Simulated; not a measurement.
# N+ (triplet): energies up the ladder

The task, for N+ (triplet): energies up the ladder. Charge +1. Spin multiplicity 3.

Computed with an electronic-structure code (the levels named in each step, unless a step's input says otherwise).

## 1. The starting structure

Structure file:

```xyz
1

N     0.0000    0.0000    0.0000
```

## 2. Single point, PBE0/def2-TZVPP

input.yaml

```yaml
crystal:
  periodic: [false, false, false]
  atoms:
    - { symbol: "N", position_ang: [0.0, 0.0, 0.0] }
magnetization:
  spin_polarized: true
  initial_magnetization: 2
total_charge: 1
basis:
  gaussian: { orbitals: def2-TZVPP }
hamiltonian:
  xc: pbe0
```

On the command line:

```console
dft run input.yaml --threads 1 --pin off --max-ram 2560MiB --backend cpu --events-out ev --progress --plain --runs-dir out
```

The log of the run:

```text
Warning: RAYON_NUM_THREADS=1 ignored (pool sized by the plan → 1); use --threads N
Engine: dft, x86_64-unknown-linux-gnu
Functional definition: PBE0
  parameter a = 0.25
  parameter kappa = 0.804
  parameter beta = 0.06672455060314922
  exchange = (1 - a)*pbe_x(kappa = kappa, mu = beta*pi^2/3) + a*exact_x
  correlation = pbe_c(beta = beta)
155 factors; their error is unknown
mean field evaluation 1: about -1469.1836 eV, gradient 1.0e1 eV
mean field evaluation 2: about -1469.4892 eV, gradient 2.9e0 eV
mean field evaluation 4: about -1469.5165 eV, gradient 7.9e-3 eV
mean field evaluation 8: about -1469.5178 eV, gradient 5.4e-4 eV
mean field -1469.51777658 eV, -54.0037822144 hartree, gradient 1.3e-5 eV, S^2 2.002704; 0 other end points of the search recorded, 0 dependent functions left out
reference -1469.51778843 eV, -54.0037826500 hartree; 4, 2 occupied and 27, 29 virtual orbitals, 155 factors
Total energy: -1469.51778843 eV, -54.0037826500 hartree
```

Run time: 0.51 s. Hardware: 1 thread of Intel Xeon at 2.50GHz (Skylake/Cascade Lake), shared host; peak memory 0.077 GiB.

## 3. Single point, PBE/def2-TZVPP

input.yaml, as its differences from that of step 2:

```diff
@@ -11,2 +11,2 @@
 hamiltonian:
-  xc: pbe0
+  xc: pbe
```

On the command line:

```console
dft run input.yaml --threads 1 --pin off --max-ram 2560MiB --backend cpu --events-out ev --progress --plain --runs-dir out
```

The log of the run:

```text
Warning: RAYON_NUM_THREADS=1 ignored (pool sized by the plan → 1); use --threads N
[... 1 set-up line as earlier in the session ...]
Functional definition: PBE
[... 2 set-up lines as earlier in the session ...]
  exchange = pbe_x(kappa = kappa, mu = beta*pi^2/3)
[... 1 set-up line as earlier in the session ...]
155 factors; their error is unknown
mean field evaluation 1: about -1468.4609 eV, gradient 1.4e1 eV
mean field evaluation 2: about -1469.0255 eV, gradient 6.6e0 eV
mean field evaluation 4: about -1469.1833 eV, gradient 6.7e-3 eV
mean field evaluation 8: about -1469.1789 eV, gradient 8.3e-4 eV
mean field evaluation 16: about -1469.1789 eV, gradient 1.1e-3 eV
mean field -1469.17885107 eV, -53.9913269318 hartree, gradient 3.4e-5 eV, S^2 2.002015; 2 other end points of the search recorded, 0 dependent functions left out
reference -1469.17886632 eV, -53.9913274919 hartree; 4, 2 occupied and 27, 29 virtual orbitals, 155 factors
Total energy: -1469.17886632 eV, -53.9913274919 hartree
```

Run time: 1 s. Hardware: 1 thread of Intel Xeon at 2.50GHz (Skylake/Cascade Lake), shared host; peak memory 0.074 GiB.

## 4. Single point, r2SCAN/def2-TZVPP

input.yaml, as its differences from that of step 3:

```diff
@@ -11,2 +11,2 @@
 hamiltonian:
-  xc: pbe
+  xc: r2scan
```

On the command line:

```console
dft run input.yaml --threads 1 --pin off --max-ram 2560MiB --backend cpu --events-out ev --progress --plain --runs-dir out
```

The log of the run:

```text
Warning: RAYON_NUM_THREADS=1 ignored (pool sized by the plan → 1); use --threads N
[... 1 set-up line as earlier in the session ...]
Functional definition: r2SCAN
  parameter k0 = 0.174
  parameter k1 = 0.065
  parameter a1 = 4.9479
  exchange = r2scan_x(k0 = k0, k1 = k1, a1 = a1)
  correlation = r2scan_c
155 factors; their error is unknown
mean field evaluation 1: about -1469.9761 eV, gradient 1.2e1 eV
mean field evaluation 2: about -1470.3802 eV, gradient 3.9e0 eV
mean field evaluation 4: about -1470.4283 eV, gradient 1.2e-2 eV
mean field evaluation 8: about -1470.4228 eV, gradient 1.1e-3 eV
mean field -1470.42284715 eV, -54.0370429443 hartree, gradient 8.6e-6 eV, S^2 2.004322; 0 other end points of the search recorded, 0 dependent functions left out
reference -1470.42285186 eV, -54.0370431173 hartree; 4, 2 occupied and 27, 29 virtual orbitals, 155 factors
Total energy: -1470.42285186 eV, -54.0370431173 hartree
```

It took 1.2 s on 1 thread of Intel Xeon at 2.50GHz (Skylake/Cascade Lake), shared host; peak memory 0.085 GiB.

## 5. Single point, B3LYP/def2-TZVPP

input.yaml, as its differences from that of step 4:

```diff
@@ -11,2 +11,2 @@
 hamiltonian:
-  xc: r2scan
+  xc: { name: B3LYP }
```

On the command line:

```console
dft run input.yaml --threads 1 --pin off --max-ram 2560MiB --backend cpu --events-out ev --progress --plain --runs-dir out
```

The log of the run:

```text
Warning: RAYON_NUM_THREADS=1 ignored (pool sized by the plan → 1); use --threads N
[... 1 set-up line as earlier in the session ...]
Functional definition: B3LYP
  parameter a0 = 0.2
  parameter ax = 0.72
  parameter ac = 0.81
  exchange = (1 - a0 - ax)*slater_x + ax*b88_x + a0*exact_x
  correlation = (1 - ac)*vwn_rpa_c + ac*lyp_c
155 factors; their error is unknown
mean field evaluation 1: about -1470.7548 eV, gradient 1.2e1 eV
mean field evaluation 2: about -1471.1447 eV, gradient 4.0e0 eV
mean field evaluation 4: about -1471.1977 eV, gradient 6.0e-3 eV
mean field evaluation 8: about -1471.1976 eV, gradient 5.3e-4 eV
mean field -1471.19755902 eV, -54.0655130803 hartree, gradient 6.7e-6 eV, S^2 2.002555; 0 other end points of the search recorded, 0 dependent functions left out
reference -1471.19765804 eV, -54.0655167194 hartree; 4, 2 occupied and 27, 29 virtual orbitals, 155 factors
Total energy: -1471.19765804 eV, -54.0655167194 hartree
```

Wall time 0.52 s (1 thread of Intel Xeon at 2.50GHz (Skylake/Cascade Lake), shared host); peak memory 0.074 GiB.

## 6. Single point, wB97M-V/def2-TZVPP

input.yaml, as its differences from that of step 5:

```diff
@@ -11,2 +11,2 @@
 hamiltonian:
-  xc: { name: B3LYP }
+  xc: { name: wB97M-V }
```

On the command line:

```console
dft run input.yaml --threads 1 --pin off --max-ram 2560MiB --backend cpu --events-out ev --progress --plain --runs-dir out
```

The log of the run, cut to the lines that bear on the results:

```text
Warning: RAYON_NUM_THREADS=1 ignored (pool sized by the plan → 1); use --threads N
[...]
Functional definition: wB97M-V
[...]
  gx(w, u) = 1 - cx + cx01*u + cx10*w
  gss(w, u) = css00 + css04*u^4 + css10*w + css20*w^2 + css43*w^4*u^3
  gos(w, u) = cos00 + cos10*w + (cos20 + cos21*u)*w^2 + (cos60 + cos61*u)*w^6
[...]
      + integral(e_c_pw_mod_opposite_spin*gos(b97_w_opposite, b97_u_opposite)) + vv10(b, c)
155 factors; their error is unknown
30 factors; integrals over basis functions are off by at most 1.2e-4 eV
[...]
mean field -1471.02088537 eV, -54.0590204436 hartree, gradient 3.5e-5 eV, S^2 2.001994; 0 other end points of the search recorded, 0 dependent functions left out
reference -1471.02090112 eV, -54.0590210222 hartree; 4, 2 occupied and 27, 29 virtual orbitals, 155 factors
Total energy: -1471.02090112 eV, -54.0590210222 hartree
```

Wall time 1.1 s (1 thread of Intel Xeon at 2.50GHz (Skylake/Cascade Lake), shared host); peak memory 0.098 GiB.

## 7. Single point, B2PLYP/def2-TZVPP

input.yaml, as its differences from that of step 6:

```diff
@@ -11,2 +11,2 @@
 hamiltonian:
-  xc: { name: wB97M-V }
+  xc: { name: B2PLYP }
```

On the command line:

```console
dft run input.yaml --threads 1 --pin off --max-ram 2560MiB --backend cpu --events-out ev --progress --plain --runs-dir out
```

The log of the run:

```text
Warning: RAYON_NUM_THREADS=1 ignored (pool sized by the plan → 1); use --threads N
[... 1 set-up line as earlier in the session ...]
Functional definition: B2PLYP
  parameter a = 0.53
  parameter c = 0.27
  exchange = (1 - a)*b88_x + a*exact_x
  correlation = (1 - c)*lyp_c + c*(mp2_os + mp2_ss)
191 factors; integrals over basis functions are off by at most 9.5e-5 eV
mean field evaluation 1: about -1469.6187 eV, gradient 7.8e0 eV
mean field evaluation 2: about -1469.6191 eV, gradient 7.8e0 eV
mean field evaluation 4: about -1469.7853 eV, gradient 2.5e-1 eV
mean field evaluation 8: about -1469.7853 eV, gradient 1.7e-4 eV
mean field -1469.78526780 eV, -54.0136123354 hartree, gradient 8.3e-7 eV, S^2 2.003954; 0 other end points of the search recorded, 0 dependent functions left out
1 core orbitals not correlated: weight in the atoms' cores, before any rotation towards them, 1.000 or more for the frozen orbitals, at most 0.000 for the correlated occupied ones
reference -1469.78533221 eV, -54.0136147025 hartree; 3, 1 occupied and 27, 29 virtual orbitals, 191 factors
second order -2.31648843 eV of doubles, -0.00000000 eV of singles
Total energy: -1470.41078409 eV, -54.0365996350 hartree
```

Wall time 0.7 s (1 thread of Intel Xeon at 2.50GHz (Skylake/Cascade Lake), shared host); peak memory 0.077 GiB.

## 8. Single point, LDA/def2-TZVPP

input.yaml, as its differences from that of step 7:

```diff
@@ -11,2 +11,2 @@
 hamiltonian:
-  xc: { name: B2PLYP }
+  xc: lda
```

On the command line:

```console
dft run input.yaml --threads 1 --pin off --max-ram 2560MiB --backend cpu --events-out ev --progress --plain --runs-dir out
```

The log of the run:

```text
Warning: RAYON_NUM_THREADS=1 ignored (pool sized by the plan → 1); use --threads N
[... 1 set-up line as earlier in the session ...]
Functional definition: SPW92
  exchange = slater_x
  correlation = pw_c
155 factors; their error is unknown
mean field evaluation 1: about -1457.2452 eV, gradient 1.4e1 eV
mean field evaluation 2: about -1457.7177 eV, gradient 8.8e0 eV
mean field evaluation 4: about -1457.9398 eV, gradient 3.7e0 eV
mean field evaluation 8: about -1457.9843 eV, gradient 5.6e-2 eV
mean field evaluation 16: about -1457.9798 eV, gradient 4.2e-5 eV
mean field evaluation 32: about -1457.8901 eV, gradient 5.5e0 eV
mean field -1457.97981801 eV, -53.5797700576 hartree, gradient 1.3e-6 eV, S^2 2.001695; 2 other end points of the search recorded, 0 dependent functions left out
reference -1457.97983035 eV, -53.5797705113 hartree; 4, 2 occupied and 27, 29 virtual orbitals, 155 factors
Total energy: -1457.97983035 eV, -53.5797705113 hartree
```

It took 0.62 s on 1 thread of Intel Xeon at 2.50GHz (Skylake/Cascade Lake), shared host; peak memory 0.071 GiB.

## 9. Single point, PBE0/def2-SVP

input.yaml, as its differences from that of step 8:

```diff
@@ -9,4 +9,4 @@
 basis:
-  gaussian: { orbitals: def2-TZVPP }
+  gaussian: { orbitals: def2-SVP }
 hamiltonian:
-  xc: lda
+  xc: pbe0
```

On the command line:

```console
dft run input.yaml --threads 1 --pin off --max-ram 2560MiB --backend cpu --events-out ev --progress --plain --runs-dir out
```

The log of the run, cut to the lines that bear on the results:

```text
Warning: RAYON_NUM_THREADS=1 ignored (pool sized by the plan → 1); use --threads N
[... 7 set-up lines as earlier in the session ...]
70 factors; integrals over basis functions are off by at most 1.4e-4 eV
mean field evaluation 1: about -1467.4788 eV, gradient 6.8e0 eV
mean field evaluation 2: about -1467.6906 eV, gradient 1.6e0 eV
mean field evaluation 4: about -1467.7046 eV, gradient 1.8e-1 eV
mean field evaluation 8: about -1467.7035 eV, gradient 2.5e-4 eV
mean field -1467.70349628 eV, -53.9371086430 hartree, gradient 8.7e-6 eV, S^2 2.002307; 0 other end points of the search recorded, 0 dependent functions left out
reference -1467.70350255 eV, -53.9371088734 hartree; 4, 2 occupied and 10, 12 virtual orbitals, 70 factors
Total energy: -1467.70350255 eV, -53.9371088734 hartree
```

Run time: 0.39 s. Hardware: 1 thread of Intel Xeon at 2.50GHz (Skylake/Cascade Lake), shared host; peak memory 0.07 GiB.

## 10. Single point, PBE/def2-SVP

input.yaml, as its differences from that of step 9:

```diff
@@ -11,2 +11,2 @@
 hamiltonian:
-  xc: pbe0
+  xc: pbe
```

On the command line:

```console
dft run input.yaml --threads 1 --pin off --max-ram 2560MiB --backend cpu --events-out ev --progress --plain --runs-dir out
```

The log of the run, cut to the lines that bear on the results:

```text
Warning: RAYON_NUM_THREADS=1 ignored (pool sized by the plan → 1); use --threads N
[... 6 set-up lines as earlier in the session ...]
70 factors; integrals over basis functions are off by at most 1.4e-4 eV
mean field evaluation 1: about -1466.8668 eV, gradient 9.8e0 eV
mean field evaluation 2: about -1467.3010 eV, gradient 4.2e0 eV
mean field evaluation 4: about -1467.3978 eV, gradient 1.7e-1 eV
mean field evaluation 8: about -1467.3955 eV, gradient 2.6e-5 eV
mean field evaluation 16: about -1467.2686 eV, gradient 5.7e0 eV
mean field evaluation 32: about -1467.3965 eV, gradient 4.1e-2 eV
mean field -1467.39547914 eV, -53.9257892221 hartree, gradient 4.1e-6 eV, S^2 2.001742; 6 other end points of the search recorded, 0 dependent functions left out
reference -1467.39548748 eV, -53.9257895285 hartree; 4, 2 occupied and 10, 12 virtual orbitals, 70 factors
Total energy: -1467.39548748 eV, -53.9257895285 hartree
```

Wall time 1 s (1 thread of Intel Xeon at 2.50GHz (Skylake/Cascade Lake), shared host); peak memory 0.071 GiB.

## 11. Single point, CCSD(T)/def2-TZVPP

input.yaml, as its differences from that of step 10:

```diff
@@ -9,4 +9,6 @@
 basis:
-  gaussian: { orbitals: def2-SVP }
-hamiltonian:
-  xc: pbe
+  gaussian: { orbitals: def2-TZVPP }
+correlation:
+  method: ccsd_t
+scf:
+  omitted_lower_state_checks: [cluster_reference]
```

On the command line:

```console
dft run input.yaml --threads 1 --pin off --max-ram 2560MiB --backend cpu --events-out ev --progress --plain --runs-dir out
```

The log of the run, cut to the lines that bear on the results:

```text
Warning: RAYON_NUM_THREADS=1 ignored (pool sized by the plan → 1); use --threads N
[...]
Functional definition: HF
[...]
191 factors; integrals over basis functions are off by at most 9.5e-5 eV
[...]
mean field -1466.47598889 eV, -53.8919985786 hartree, gradient 1.1e-6 eV, S^2 2.006867; 3 other end points of the search recorded, 0 dependent functions left out
1 core orbitals not correlated: weight in the atoms' cores, before any rotation towards them, 1.000 or more for the frozen orbitals, at most 0.000 for the correlated occupied ones
reference -1466.47598889 eV, -53.8919985786 hartree; 3, 1 occupied and 27, 29 virtual orbitals, 191 factors
second order -1.91573782 eV of doubles, -0.00000000 eV of singles
cycle   1  -2.29656230 eV  change   -3.8e-1 eV  update   4.0e-2
[...]
cycle   9  -2.49316513 eV  change    8.8e-7 eV  update   1.7e-7
perturbative correction -0.04280480 eV, -0.0015730475 hartree
Total energy: -1469.01195883 eV, -53.9851937548 hartree
Checks for a lower state left out: cluster_reference
```

Run time: 0.94 s. Hardware: 1 thread of Intel Xeon at 2.50GHz (Skylake/Cascade Lake), shared host; peak memory 0.085 GiB.

## 12. Single point, CCSD(T)/def2-QZVPP

input.yaml, as its differences from that of step 11:

```diff
@@ -9,3 +9,3 @@
 basis:
-  gaussian: { orbitals: def2-TZVPP }
+  gaussian: { orbitals: def2-QZVPP.json }
 correlation:
```

On the command line:

```console
dft run input.yaml --threads 1 --pin off --max-ram 2560MiB --backend cpu --events-out ev --progress --plain --runs-dir out
```

The log of the run, cut to the lines that bear on the results:

```text
Warning: RAYON_NUM_THREADS=1 ignored (pool sized by the plan → 1); use --threads N
[...]
[... 1 set-up line as earlier in the session ...]
[...]
352 factors; integrals over basis functions are off by at most 2.0e-4 eV
[...]
mean field -1466.52416649 eV, -53.8937690726 hartree, gradient 3.1e-6 eV, S^2 2.006974; 3 other end points of the search recorded, 0 dependent functions left out
1 core orbitals not correlated: weight in the atoms' cores, before any rotation towards them, 1.000 or more for the frozen orbitals, at most 0.000 for the correlated occupied ones
reference -1466.52416649 eV, -53.8937690726 hartree; 3, 1 occupied and 53, 55 virtual orbitals, 352 factors
second order -2.09796999 eV of doubles, -0.00000000 eV of singles
cycle   1  -2.44819429 eV  change   -3.5e-1 eV  update   3.9e-2
[...]
cycle   8  -2.63754154 eV  change    4.3e-7 eV  update   1.1e-6
perturbative correction -0.04954802 eV, -0.0018208561 hartree
Total energy: -1469.21125605 eV, -53.9925177926 hartree
Checks for a lower state left out: cluster_reference
```

Wall time 2.5 s (1 thread of Intel Xeon at 2.50GHz (Skylake/Cascade Lake), shared host); peak memory 0.15 GiB.

## 13. Extrapolation to the basis-set limit

CCSD(T)/CBS estimate, frozen core: CCSD(T) correlation extrapolated, from def2-TZVPP and def2-QZVPP: mean field -1466.5308 eV, total -1469.3298 eV. The exponents are 7.88 (mean field) and 2.97 (correlation).

## 14. Total energies

| level | energy (eV) | CPU time |
| --- | --- | --- |
| PBE0/def2-TZVPP | -1469.5178 | 0.43 s |
| PBE/def2-TZVPP | -1469.1789 | 0.82 s |
| r2SCAN/def2-TZVPP | -1470.4229 | 1.1 s |
| B3LYP/def2-TZVPP | -1471.1977 | 0.46 s |
| wB97M-V/def2-TZVPP | -1471.0209 | 1 s |
| B2PLYP/def2-TZVPP | -1470.4108 | 0.57 s |
| LDA/def2-TZVPP | -1457.9798 | 0.47 s |
| PBE0/def2-SVP | -1467.7035 | 0.31 s |
| PBE/def2-SVP | -1467.3955 | 0.84 s |
| CCSD(T)/def2-TZVPP | -1469.0120 | 0.85 s |
| CCSD(T)/def2-QZVPP | -1469.2113 | 2.3 s |
| CCSD(T)/CBS | -1469.3298 | - |

## 15. Results

| quantity | value |
| --- | --- |
| energy at CCSD(T)/CBS | -1469.330 eV |

These totals serve in differences with atoms or fragments at the same level; alone they don't rank the methods.
